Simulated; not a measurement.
# ScCl: response to strain

Aim: deform ScCl (equal xx and yy strain of -1 %) and compute stress, forces and field gradients with LAPW, PAW and all-electron datasets made for the crystal.

Program: an electronic-structure code. Level of theory: DFT PBEsol, scalar-relativistic. These are calculated values, not measurements.

### Step 1. The system as given

Symmetry: R-3m, No. 166, trigonal system. Conventional cell: a = 3.473 Å, b = 3.473 Å, c = 26.710 Å, α = 90.00°, β = 90.00°, γ = 120.00°. Sc (site symmetry 3m) is surrounded by 3 Cl at 2.59 Å. Around Cl (site symmetry 3m) lie 3 Sc at 2.59 Å.

Structure file:

```
CELL_PARAMETERS angstrom
1.73650 1.00257 8.90333
-1.73650 1.00257 8.90333
0.00000 -2.00514 8.90333
ATOMIC_POSITIONS crystal
Sc 0.21370 0.21370 0.21370
Sc 0.78630 0.78630 0.78630
Cl 0.39140 0.39140 0.39140
Cl 0.60860 0.60860 0.60860
```

Atoms are numbered in the order of the input: Sc1, Sc2, Cl3, Cl4.

### Step 2. The deformed structure

Space group R-3m before, R-3m after.

### Step 3. All-electron LAPW

The input, input.yaml:

```yaml
crystal:
  lattice:
    - [1.7191358086, 0.9925435219, 8.90333]
    - [-1.7191358086, 0.9925435219, 8.90333]
    - [0.0, -1.9850870438, 8.90333]
  atoms:
    - { symbol: Sc, position: [0.2137, 0.2137, 0.2137] }
    - { symbol: Sc, position: [0.7863, 0.7863, 0.7863] }
    - { symbol: Cl, position: [0.3914, 0.3914, 0.3914] }
    - { symbol: Cl, position: [0.6086, 0.6086, 0.6086] }
kpoints:
  mp_grid: { grid: [10, 10, 10] }
  band_path:
    path:
      - [0.0, 0.0, 0.0]
      - [0.5, 0.5, 0.5]
      - [0.8250481348, 0.1749518652, 0.5]
      - [0.5, -0.1749518652, 0.1749518652]
      - [0.5, 0.0, 0.0]
      - [0.0, 0.0, 0.0]
      - [0.3374759326, -0.3374759326, 0.0]
      - [0.6625240674, 0.0, 0.3374759326]
      - [0.5, 0.0, 0.5]
    npoints: 5
scf:
  occupations: { method: fermi_dirac, width: 0.02 }
hamiltonian:
  xc: pbesol
  pseudopotentials: { kind: all_electron, lapw: { basis_error: 0.001 } }
output:
  forces: true
  stress: true
  eigenvalues: true
```

Started as:

```console
dft run input.yaml --threads 1 --pin off --max-ram 4096MiB --backend cpu --events-out ev --progress --plain --runs-dir out
```

### Step 4. PAW on the default files

The input, input.yaml:

```yaml
crystal:
  lattice:
    - [1.7191358086, 0.9925435219, 8.90333]
    - [-1.7191358086, 0.9925435219, 8.90333]
    - [0.0, -1.9850870438, 8.90333]
  atoms:
    - { symbol: Sc, position: [0.2137, 0.2137, 0.2137] }
    - { symbol: Sc, position: [0.7863, 0.7863, 0.7863] }
    - { symbol: Cl, position: [0.3914, 0.3914, 0.3914] }
    - { symbol: Cl, position: [0.6086, 0.6086, 0.6086] }
kpoints:
  mp_grid: { grid: [10, 10, 10] }
scf:
  occupations: { method: fermi_dirac, width: 0.02 }
hamiltonian:
  xc: pbesol
  pseudopotentials: { kind: paw }
output:
  forces: true
  stress: true
  eigenvalues: true
  efg: { contact_densities: true }
  write_density: true
  write_potential: true
  elf: true
  volumetric_format: npy
```

### Step 5. All-electron PAW on datasets made for the crystal

Edit input.yaml of step 4 so:

```diff
@@ -16,3 +16,3 @@
   xc: pbesol
-  pseudopotentials: { kind: paw }
+  pseudopotentials: { kind: all_electron, datasets: crystal }
 output:
@@ -22,5 +22 @@
   efg: { contact_densities: true }
-  write_density: true
-  write_potential: true
-  elf: true
-  volumetric_format: npy
```

(Steps that only read results are left out.)

Q: Predict the outcome of this session. Wanted: pressure; largest shear or deviatoric stress.

The runs gave:

```
                                 quantity                                              value
                                 pressure  LAPW -0.61, PAW -0.62, crystal datasets -0.61 GPa
largest shear or deviatoric stress (LAPW)                                           0.38 GPa
```

The largest part of the stress beyond the pressure is 0.38 GPa in size, in the zz component; the atoms are carried along and not relaxed. No run of the undeformed cell stands beside it, so pressure and stress hold what the given cell had before the change, as far as its symmetry allows. PAW: stress within 0.02 GPa of LAPW, forces within 3 meV/Å. Crystal datasets: stress within 0.01 GPa of LAPW, forces within 1 meV/Å.

Timing: 3 timed runs behind this (inputs of 4 atoms) took 19 to 94 s of wall time each, on one thread of Arm Neoverse V2. The hosts were shared, so the times are rough. The program was a development build.
